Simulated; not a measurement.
# ZnH3: a trial structure relaxed

Aim: relax ZnH3 from this start, Cu3Au (L1_2) type (Pm-3m, No. 221), and see where it ends.

Method: DFT PBE, scalar-relativistic, plane waves, PAW.

### Step 1. The system as given

The structure is cubic, space group Pm-3m (No. 221). Conventional cell: a = 3.160 Å, b = 3.160 Å, c = 3.160 Å, α = 90.00°, β = 90.00°, γ = 90.00°. Zn (site symmetry m-3m) is surrounded by 12 H at 2.23 Å. Around H (site symmetry 4/mmm) lie 4 Zn at 2.23 Å and 8 H at 2.23 Å.

As a file:

```xyz
4
Lattice="3.1599 0.0000 0.0000 0.0000 3.1599 0.0000 0.0000 0.0000 3.1599" Properties=species:S:1:pos:R:3 pbc="T T T"
Zn    0.0000    0.0000    0.0000
H     0.0000    1.5799    1.5799
H     1.5799    0.0000    1.5799
H     1.5799    1.5799    0.0000
```

### Step 2. Probe: one point at the start

input.yaml

```yaml
crystal:
  lattice:
    - [3.1598813394, 0.0, 0.0]
    - [0.0, 3.1598813394, 0.0]
    - [0.0, 0.0, 3.1598813394]
  atoms:
    - { symbol: Zn, position: [0.0, 0.0, 0.0] }
    - { symbol: H, position: [0.0, 0.5, 0.5] }
    - { symbol: H, position: [0.5, 0.0, 0.5] }
    - { symbol: H, position: [0.5, 0.5, 0.0] }
basis:
  ecutwfc: 420
kpoints:
  mp_grid: { grid: [6, 6, 6] }
hamiltonian:
  xc: pbe
scf:
  occupations: { method: gaussian, width: 0.1 }
  lower_state_search: "off"
output:
  forces: true
  stress: true
  eigenvalues: true
```

Run with:

```sh
$ dft run input.yaml --threads 1 --pin off --max-ram 2560MiB --backend cpu --events-out ev --progress --plain --runs-dir out
```

The program printed, cut to the lines that bear on the results:

```text
Warning: RAYON_NUM_THREADS=1 ignored (pool sized by the plan → 1); use --threads N
[...]
Pseudopotentials: kind: paw
Pseudopotential: Zn, paw, valence charge 12, recommended cutoff 420 eV (normal), Zn.paw
Pseudopotential: H, paw, valence charge 1, recommended cutoff 420 eV (normal), H.paw
Functional definition: PBE
[...]
Crystal: 4 atoms, lattice volume = 31.551 Å³
Basis set: ecut = 420 eV, 619 PW (Γ), exchange–correlation on 48×48×48 points (8 copies of the dense FFT grid, shifted against one another)
Bands: 12, of which v1, the nominal top of the filled ones, is band 8 counted from 1 (7 counted from 0)
Symmetry: 48 space group operations
Space group: Pm-3m (ITA 221), of the structure as read, at distance tolerance 3.2e-5 Å
[...]
Free energy (F): -3363.088228 eV
[...]
E sigma→0 (E₀):  -3363.083085 eV
Entropy (-TS):   -0.010287 eV (-2.572 meV/atom)
Fermi energy:    4.621434 eV
[...]
--- Forces (eV/Å), atoms counted from 1 ---
  atom   1  Zn    -0.00000000     0.00000000    -0.00000000
  atom   2  H      0.00000000     0.00000000    -0.00000000
  atom   3  H      0.00000000    -0.00000000     0.00000000
  atom   4  H     -0.00000000    -0.00000000     0.00000000
[...]
--- Stress (GPa, compression-positive) ---
      -12.897589       0.000000       0.000000
        0.000000     -12.897589       0.000000
        0.000000       0.000000     -12.897589
  P = ⅓ Tr σ = -12.8976 GPa (-128.976 kbar)
--- Band table (eV; the first three rows and the last of 20) ---
  k-point 0: bands = ["-5.3436", "-2.4260", "-2.4260", "-1.8971", "-1.8971", "-1.8971", "6.4631", "6.4631", "11.2052", "11.2052", "11.2052", "11.6140"]
[...]
```

Wall time 0.4 s (1 thread of Intel Xeon 6975P-C (Granite Rapids), shared host); peak memory 0.29 GiB.

Read-out: pressure -12.9 GPa, largest force 0.00 eV/Å, gap on this mesh none (metal). Stress or forces are large, so a loose relaxation on a coarse mesh comes first.

### Step 3. Rough relaxation on the coarse mesh

Edit input.yaml of step 2 so:

```diff
@@ -23 +23,6 @@
   eigenvalues: true
+relax:
+  adjacent_minimum: "off"
+  f_tol: 0.04
+  max_steps: 70
+  cell: { stress_tol: 0.4 }
```

Run with:

```sh
$ dft run input.yaml --threads 1 --pin off --max-ram 2560MiB --backend cpu --events-out ev --progress --plain --runs-dir out
```

The program printed:

```text
Warning: RAYON_NUM_THREADS=1 ignored (pool sized by the plan → 1); use --threads N
Engine: dft, x86_64-unknown-linux-gnu
[... 4 set-up lines as earlier in the session ...]
  parameter kappa = 0.804
  parameter beta = 0.06672455060314922
  exchange = pbe_x(kappa = kappa, mu = beta*pi^2/3)
  correlation = pbe_c(beta = beta)
Crystal: 4 atoms, lattice volume = 31.551 Å³
Basis set: ecut = 420 eV, 619 PW (Γ), exchange–correlation on 48×48×48 points (8 copies of the dense FFT grid, shifted against one another)
Bands: 12, of which v1, the nominal top of the filled ones, is band 8 counted from 1 (7 counted from 0)
[... 2 set-up lines as earlier in the session ...]
k-points: 20 of 216
Non-local potential: Zn, projectors of the file, l = 0: 2, l = 1: 2, l = 2: 3, l = 3: 1
Non-local potential: H, projectors of the file, l = 0: 2, l = 1: 1
PAW form: soft (Blöchl's): semilocal exchange-correlation on the pseudo side does not see the compensation charge
PAW one-centre angular grid: Zn, 590 points (default); XC on 64 Gauss nodes
PAW one-centre angular grid: H, 110 points (default); XC on 64 Gauss nodes
Initial density: superposition of atomic densities (neutral atoms: chi_scale 0, normalization atom), corrected by the library's trained network
Initial wavefunctions: pseudopotential atomic-orbital guess
Functional: x = pbe(κ = 0.804, μ = 0.2195149727645171), c = pbe(β = 0.06672455060314922)
SCF iter   1: F=—  HF=-3363.088565 eV  |F-HF|=—  |Δ(HF+E_count)|=         —  Δρ=4.94e-3  dr2=6.19e-3  ethr=1.77e-3  ⟨swp⟩=4.8  Hψ=1314  notcnv=0
preconditioner: auto → none  [metal: Δε(μ)=0.096 eV  Ē_g=12.202 eV  σ=0.100 eV  W_gap=0.48  n_scr=6 (ndim 8)  ℏωp=25.6 eV  f_vac=0.000  D(μ)=2.01/eV (n_scr^D=18)  sad-step TF]
SCF iter   2: F=—  HF=-3363.088639 eV  |F-HF|=—  |Δ(HF+E_count)|=   7.46e-5  Δρ=2.75e-3  dr2=2.55e-3  ethr=4.12e-5  ⟨swp⟩=1.8  Hψ=488  notcnv=0
SCF iter   3: F=—  HF=-3363.088559 eV  |F-HF|=—  |Δ(HF+E_count)|=   8.04e-5  Δρ=1.77e-3  dr2=5.70e-4  ethr=1.70e-5  ⟨swp⟩=2.0  Hψ=361  notcnv=0
SCF iter   4: F=—  HF=-3363.088224 eV  |F-HF|=—  |Δ(HF+E_count)|=   3.35e-4  Δρ=1.43e-4  dr2=5.07e-6  ethr=3.80e-6  ⟨swp⟩=2.0  Hψ=358  notcnv=0
SCF iter   5: F=—  HF=-3363.088228 eV  |F-HF|=—  |Δ(HF+E_count)|=   4.38e-6  Δρ=5.63e-5  dr2=5.11e-7  ethr=3.38e-8  ⟨swp⟩=2.1  Hψ=339  notcnv=0
SCF iter   6: F=-3363.088228 eV  HF=-3363.088228 eV  |F-HF|=1.66e-9  |Δ(HF+E_count)|=   6.49e-8  Δρ=5.18e-6  dr2=4.89e-9  ethr=6.67e-10  ⟨swp⟩=5.8  Hψ=1016  notcnv=0
SCF 1 converged in 6 iterations: F = -3363.088228 eV  dr2 = 4.89e-9
relax step   1: F+E_penalty+E_count = -3363.08822829 eV  Δ(F+E_penalty+E_count) = +0.000e0 eV  max|allowed force component| = 9.203e-31 eV/Å  Δτ_max = 0.0000 Å  P = -12.898 GPa  Ω = 31.551 Å³  (6 SCF iters, dr2 threshold 1.00e-7 eV, accepted)
Crystal: 4 atoms, lattice volume = 27.158 Å³
Basis set: ecut = 420 eV, 515 PW (Γ), exchange–correlation on 48×48×48 points (8 copies of the dense FFT grid, shifted against one another)
Initial density: handed on by an earlier stage of this run
Initial wavefunctions: those handed on with the density
iter 1 solved again at ethr=1.52e-4 eV; its pass at ethr=3.10e-3 eV (dr2=2.28e-2 eV) is discarded
SCF iter   1: F=—  HF=-3363.366031 eV  |F-HF|=—  |Δ(HF+E_count)|=         —  Δρ=1.07e-2  dr2=2.31e-2  ethr=1.52e-4  ⟨swp⟩=1.0  Hψ=1894  notcnv=0
preconditioner: auto → none  [insulator: Δε(μ)=0.795 eV  Ē_g=13.102 eV  σ=0.100 eV  W_gap=0.54  n_scr=6 (ndim 8)  ℏωp=27.6 eV  f_vac=0.000  D(μ)=2.28/eV (n_scr^D=26)  ε∞_Penn≈5.4]
SCF iter   2: F=—  HF=-3363.359972 eV  |F-HF|=—  |Δ(HF+E_count)|=   6.06e-3  Δρ=3.42e-3  dr2=2.04e-3  ethr=1.52e-4  ⟨swp⟩=2.0  Hψ=395  notcnv=0
SCF iter   3: F=—  HF=-3363.359303 eV  |F-HF|=—  |Δ(HF+E_count)|=   6.68e-4  Δρ=1.85e-3  dr2=5.70e-4  ethr=1.36e-5  ⟨swp⟩=2.1  Hψ=483  notcnv=0
SCF iter   4: F=—  HF=-3363.359192 eV  |F-HF|=—  |Δ(HF+E_count)|=   1.11e-4  Δρ=2.35e-4  dr2=1.08e-5  ethr=3.80e-6  ⟨swp⟩=2.5  Hψ=373  notcnv=0
SCF iter   5: F=—  HF=-3363.359191 eV  |F-HF|=—  |Δ(HF+E_count)|=   1.04e-6  Δρ=2.38e-5  dr2=6.37e-8  ethr=7.18e-8  ⟨swp⟩=1.2  Hψ=249  notcnv=0
SCF iter   6: F=-3363.359191 eV  HF=-3363.359191 eV  |F-HF|=1.11e-9  |Δ(HF+E_count)|=   7.49e-9  Δρ=2.21e-6  dr2=4.97e-10  ethr=4.25e-10  ⟨swp⟩=3.2  Hψ=1002  notcnv=0
SCF 2 converged in 6 iterations: F = -3363.359191 eV  dr2 = 4.97e-10
relax step   2: F+E_penalty+E_count = -3363.35919145 eV  Δ(F+E_penalty+E_count) = -2.710e-1 eV  max|allowed force component| = 1.192e-31 eV/Å  Δτ_max = 0.0000 Å  P = -5.367 GPa  Ω = 27.158 Å³  energy of the carried Pulay correction = +5.936e-3 eV  (6 SCF iters, dr2 threshold 4.00e-7 eV, accepted)
Crystal: 4 atoms, lattice volume = 24.713 Å³
Basis set: ecut = 420 eV, 461 PW (Γ), exchange–correlation on 48×48×48 points (8 copies of the dense FFT grid, shifted against one another)
iter 1 solved again at ethr=8.90e-5 eV; its pass at ethr=3.10e-3 eV (dr2=1.34e-2 eV) is discarded
SCF iter   1: F=—  HF=-3363.392857 eV  |F-HF|=—  |Δ(HF+E_count)|=         —  Δρ=8.64e-3  dr2=1.35e-2  ethr=8.90e-5  ⟨swp⟩=1.0  Hψ=1889  notcnv=0
preconditioner: auto → none  [metal: Δε(μ)=0.058 eV  Ē_g=13.756 eV  σ=0.100 eV  W_gap=0.31  n_scr=6 (ndim 8)  ℏωp=28.9 eV  f_vac=0.000  D(μ)=2.10/eV (n_scr^D=26)]
SCF iter   2: F=—  HF=-3363.389218 eV  |F-HF|=—  |Δ(HF+E_count)|=   3.64e-3  Δρ=2.55e-3  dr2=1.02e-3  ethr=8.90e-5  ⟨swp⟩=2.4  Hψ=406  notcnv=0
SCF iter   3: F=—  HF=-3363.388803 eV  |F-HF|=—  |Δ(HF+E_count)|=   4.14e-4  Δρ=1.41e-3  dr2=3.09e-4  ethr=6.79e-6  ⟨swp⟩=2.1  Hψ=414  notcnv=0
SCF iter   4: F=—  HF=-3363.388738 eV  |F-HF|=—  |Δ(HF+E_count)|=   6.55e-5  Δρ=2.01e-4  dr2=6.68e-6  ethr=2.06e-6  ⟨swp⟩=2.4  Hψ=372  notcnv=0
iter 5 did not close the SCF: its close was put off for the readings that it lacked (scf_convergence_deferred on its scf_iter line)
SCF iter   5: F=-3363.388739 eV  HF=-3363.388739 eV  |F-HF|=3.30e-9  |Δ(HF+E_count)|=   1.35e-6  Δρ=1.34e-5  dr2=1.76e-8  ethr=4.45e-8  ⟨swp⟩=1.0  Hψ=233  notcnv=0
SCF iter   6: F=-3363.388739 eV  HF=-3363.388739 eV  |F-HF|=2.73e-11  |Δ(HF+E_count)|=   1.96e-9  Δρ=9.65e-7  dr2=8.73e-11  ethr=1.17e-10  ⟨swp⟩=3.0  Hψ=917  notcnv=0
SCF 3 converged in 6 iterations: F = -3363.388739 eV  dr2 = 8.73e-11
relax step   3: F+E_penalty+E_count = -3363.38873916 eV  Δ(F+E_penalty+E_count) = -2.955e-2 eV  max|allowed force component| = 1.176e-31 eV/Å  Δτ_max = 0.0000 Å  P = +2.612 GPa  Ω = 24.713 Å³  energy of the carried Pulay correction = +9.643e-3 eV  (6 SCF iters, dr2 threshold 4.00e-7 eV, accepted)
Crystal: 4 atoms, lattice volume = 25.395 Å³
Basis set: ecut = 420 eV, 485 PW (Γ), exchange–correlation on 48×48×48 points (8 copies of the dense FFT grid, shifted against one another)
iter 1 solved again at ethr=9.14e-6 eV; its pass at ethr=3.10e-3 eV (dr2=1.37e-3 eV) is discarded
SCF iter   1: F=—  HF=-3363.393509 eV  |F-HF|=—  |Δ(HF+E_count)|=         —  Δρ=2.66e-3  dr2=1.36e-3  ethr=9.14e-6  ⟨swp⟩=1.6  Hψ=1799  notcnv=0
preconditioner: auto → none  [metal: Δε(μ)=0.034 eV  Ē_g=13.702 eV  σ=0.100 eV  W_gap=0.19  n_scr=6 (ndim 8)  ℏωp=28.5 eV  f_vac=0.000  D(μ)=2.21/eV (n_scr^D=26)]
SCF iter   2: F=—  HF=-3363.393137 eV  |F-HF|=—  |Δ(HF+E_count)|=   3.73e-4  Δρ=7.69e-4  dr2=9.63e-5  ethr=9.06e-6  ⟨swp⟩=2.4  Hψ=380  notcnv=0
SCF iter   3: F=—  HF=-3363.393093 eV  |F-HF|=—  |Δ(HF+E_count)|=   4.33e-5  Δρ=4.38e-4  dr2=3.15e-5  ethr=6.42e-7  ⟨swp⟩=2.0  Hψ=345  notcnv=0
SCF iter   4: F=—  HF=-3363.393087 eV  |F-HF|=—  |Δ(HF+E_count)|=   6.23e-6  Δρ=6.58e-5  dr2=7.55e-7  ethr=2.10e-7  ⟨swp⟩=2.3  Hψ=371  notcnv=0
iter 5 did not close the SCF: its close was put off for the readings that it lacked (scf_convergence_deferred on its scf_iter line)
SCF iter   5: F=-3363.393087 eV  HF=-3363.393087 eV  |F-HF|=5.18e-11  |Δ(HF+E_count)|=   1.61e-7  Δρ=2.90e-6  dr2=1.03e-9  ethr=5.04e-9  ⟨swp⟩=1.0  Hψ=240  notcnv=0
SCF iter   6: F=-3363.393087 eV  HF=-3363.393087 eV  |F-HF|=1.00e-11  |Δ(HF+E_count)|=  4.87e-10  Δρ=3.63e-7  dr2=9.85e-12  ethr=6.85e-12  ⟨swp⟩=1.2  Hψ=723  notcnv=0
SCF 4 converged in 6 iterations: F = -3363.393087 eV  dr2 = 9.85e-12
relax step   4: F+E_penalty+E_count = -3363.39308715 eV  Δ(F+E_penalty+E_count) = -4.348e-3 eV  max|allowed force component| = 1.304e-31 eV/Å  Δτ_max = 0.0000 Å  P = -0.009 GPa  Ω = 25.395 Å³  energy of the carried Pulay correction = +8.577e-3 eV  (6 SCF iters, dr2 threshold 4.00e-7 eV, accepted)
Basis set: ecut = 420 eV, 485 PW (Γ), exchange–correlation on 40×40×40 points (8 copies of the dense FFT grid, shifted against one another)
Initial wavefunctions: pseudopotential atomic-orbital guess (no wavefunctions were taken with the density)
iter 1 solved again at ethr=1.44e-7 eV; its pass at ethr=3.10e-3 eV (dr2=2.15e-5 eV) is discarded
SCF iter   1: F=—  HF=-3363.386578 eV  |F-HF|=—  |Δ(HF+E_count)|=         —  Δρ=5.85e-4  dr2=1.61e-5  ethr=1.44e-7  ⟨swp⟩=3.1  Hψ=1982  notcnv=0
preconditioner: auto → none  [metal: Δε(μ)=0.036 eV  Ē_g=13.667 eV  σ=0.100 eV  W_gap=0.20  n_scr=6 (ndim 8)  ℏωp=28.5 eV  f_vac=0.000  D(μ)=2.20/eV (n_scr^D=26)]
SCF iter   2: F=—  HF=-3363.386600 eV  |F-HF|=—  |Δ(HF+E_count)|=   2.24e-5  Δρ=4.83e-4  dr2=2.12e-5  ethr=1.08e-7  ⟨swp⟩=2.0  Hψ=391  notcnv=0
SCF iter   3: F=—  HF=-3363.386617 eV  |F-HF|=—  |Δ(HF+E_count)|=   1.65e-5  Δρ=1.32e-4  dr2=2.45e-6  ethr=1.08e-7  ⟨swp⟩=2.0  Hψ=384  notcnv=0
SCF iter   4: F=—  HF=-3363.386615 eV  |F-HF|=—  |Δ(HF+E_count)|=   1.22e-6  Δρ=1.61e-5  dr2=1.52e-8  ethr=1.64e-8  ⟨swp⟩=2.0  Hψ=385  notcnv=0
iter 5 did not close the SCF: its close was put off for the readings that it lacked (scf_convergence_deferred on its scf_iter line)
SCF iter   5: F=-3363.386616 eV  HF=-3363.386616 eV  |F-HF|=6.29e-10  |Δ(HF+E_count)|=   5.19e-8  Δρ=2.07e-6  dr2=3.97e-10  ethr=1.02e-10  ⟨swp⟩=2.1  Hψ=376  notcnv=0
SCF iter   6: F=-3363.386616 eV  HF=-3363.386616 eV  |F-HF|=5.46e-12  |Δ(HF+E_count)|=  6.97e-10  Δρ=1.93e-7  dr2=2.94e-12  ethr=2.64e-12  ⟨swp⟩=1.9  Hψ=776  notcnv=0
SCF 5 converged in 6 iterations: F = -3363.386616 eV  dr2 = 2.94e-12
relax step   5: F+E_penalty+E_count = -3363.38661554 eV  Δ(F+E_penalty+E_count) = +6.472e-3 eV  max|allowed force component| = 8.834e-32 eV/Å  Δτ_max = 0.0000 Å  P = -0.087 GPa  Ω = 25.395 Å³  stress off target by 8.65e-2 GPa  SCF on the basis re-selected at this cell (its energy is not comparable with the rows above)  (6 SCF iters)
basis re-selected at this cell: Δ(F+E_penalty+E_count) = +6.472e-3 eV, ΔP = -0.077 GPa vs the last step (what re-selecting the basis moved, of the pressure what is left beyond the Pulay correction that the steps carried, after the strain that the cell walked since its last selection, with what the two solves' SCF thresholds leave and, on support functions, any second-order correction that the steps lacked; it is no measure of the basis error at this ecutwfc). The dense FFT grid was sized anew with the basis: this SCF ran on 20×20×20 points, the steps before it on 24×24×24, so part of this shift can come from that change (see relax.cell in the input reference). This SCF's stress stands 8.65e-2 GPa from its target on what of the cell is left free (relax.cell.stress_tol is 4.00e-1 GPa) and its largest allowed force component is 8.83e-32 eV/Å (relax.f_tol is 4.00e-2 eV/Å): within both
SCF converged after 6 iterations
Free energy (F): -3363.386616 eV
Harris-Foulkes:  -3363.386616 eV  (|F-HF|=5.46e-12)
Internal energy: -3363.375609 eV  (E = F + TS)
E sigma→0 (E₀):  -3363.381112 eV
Entropy (-TS):   -0.011006 eV (-2.752 meV/atom)
Fermi energy:    7.063376 eV
--- Per-component energies (eV) ---
  E_band       = 12.023918
  E_kinetic    = 168.650761
  E_local      = -1759.822295  (includes V_loc(G=0)·N_el)
  E_nonlocal   = 618.565826
  E_hartree    = 734.719109
  E_xc         = -162.753108
  E_vxc        = -85.255168  (∫ρ·V_xc dr)
  E_paw        = -1829.807094  (= ΣΔE_a)
  E_vpaw       = -399.549761  (= ΣTr[D̂ρ^β])
  E_aug_tail   = -0.003675  (compensation charges beyond the density's cutoff)
  E_ewald      = -1132.925132
  E_smearing   = -0.011006  (= −TS)
  E_closure    = -0.000000  (closes the sum)
  Σ components = -3363.386616   (vs F -3363.386616, Δ=0.00e0)
--- Forces (eV/Å), atoms counted from 1 ---
  atom   1  Zn    -0.00000000     0.00000000    -0.00000000
  atom   2  H      0.00000000     0.00000000     0.00000000
  atom   3  H     -0.00000000    -0.00000000     0.00000000
  atom   4  H      0.00000000    -0.00000000    -0.00000000
  max |Σ_I F_I| component: 1.81e-31 eV/Å
--- Stress (GPa, compression-positive) ---
       -0.086520       0.000000       0.000000
        0.000000      -0.086520       0.000000
        0.000000       0.000000      -0.086520
  P = ⅓ Tr σ = -0.0865 GPa (-0.865 kbar)
--- Band table (eV; the first three rows and the last of 20) ---
  k-point 0: bands = ["-4.8684", "-0.5621", "-0.5621", "0.2913", "0.2913", "0.2913", "9.3600", "9.3600", "14.1592", "14.1592", "14.1592", "15.8612"]
  k-point 1: bands = ["-4.3972", "-0.5015", "-0.4992", "0.2330", "0.2330", "0.2959", "6.9422", "9.4159", "13.8473", "14.7147", "14.7147", "19.2745"]
  k-point 2: bands = ["-3.0379", "-0.4302", "-0.3779", "0.1199", "0.1199", "0.3050", "3.3609", "9.5418", "14.5126", "16.2630", "16.2630", "21.1404"]
  k-point 19: bands = ["-0.7537", "-0.7537", "-0.7537", "0.4797", "0.4797", "6.5841", "6.5841", "6.5841", "9.3706", "9.3706", "9.3706", "11.4840"]
--- Relaxed structure (4 steps of the walk, 4 accepted, 1 SCFs on fresh bases) ---
  F+E_penalty+E_count = -3363.38661554 eV   max|allowed force component| = 8.834e-32 eV/Å   (the final SCF, on the basis selected at the relaxed cell)
  cell:  # Å, volume = 25.3952 Å³
    - [2.939344942128394, -4.048465237264002e-33, 1.4123486258839729e-33]
    - [-4.048465237264002e-33, 2.939344942128394, 0.0]
    - [-1.283953296258157e-34, 0.0, 2.939344942128394]
  atoms:
    - { symbol: Zn, position: [3.4918949335700645e-36, 3.650617430543714e-36, 1.58722496979449e-37] }
    - { symbol: H, position: [-2.8570049456423817e-36, 0.5, 0.5] }
    - { symbol: H, position: [0.5, 4.7616749094971064e-37, 0.5] }
    - { symbol: H, position: [0.5, 0.5, 1.5872249698032891e-37] }
```

Wall time 2 s (1 thread of Intel Xeon 6975P-C (Granite Rapids), shared host); peak memory 0.3 GiB.

Relaxation path:

```
step  energy from step 1 (eV/cell)  largest force component (eV/Å)  pressure (GPa)  volume (Å³)
   1                        0.0000                          0.0000          -12.90        31.55
   2                       -0.2710                          0.0000           -5.37        27.16
   3                       -0.3005                          0.0000            2.61        24.71
   4                       -0.3049                          0.0000           -0.01        25.40
   5                       -0.2984                          0.0000           -0.09        25.40
```

Step 1 is the start. Step 5 repeats the geometry before it on a plane-wave basis chosen anew for that cell, so its energy need not be comparable with the rows above.

|  | before | after | change |
| --- | --- | --- | --- |
| a (Å) | 3.160 | 2.939 | -7.0 % |
| b (Å) | 3.160 | 2.939 | -7.0 % |
| c (Å) | 3.160 | 2.939 | -7.0 % |
| volume (Å³/atom) | 7.89 | 6.35 | -19.5 % |
| shortest distance (Å) | 2.234 | 2.078 | -7.0 % |
| space group (0.01 Å) | Pm-3m | Pm-3m | same |

The run keeps the 48 symmetry operations of the start, so it could not have lowered the symmetry.

[end of part 1 of 3]
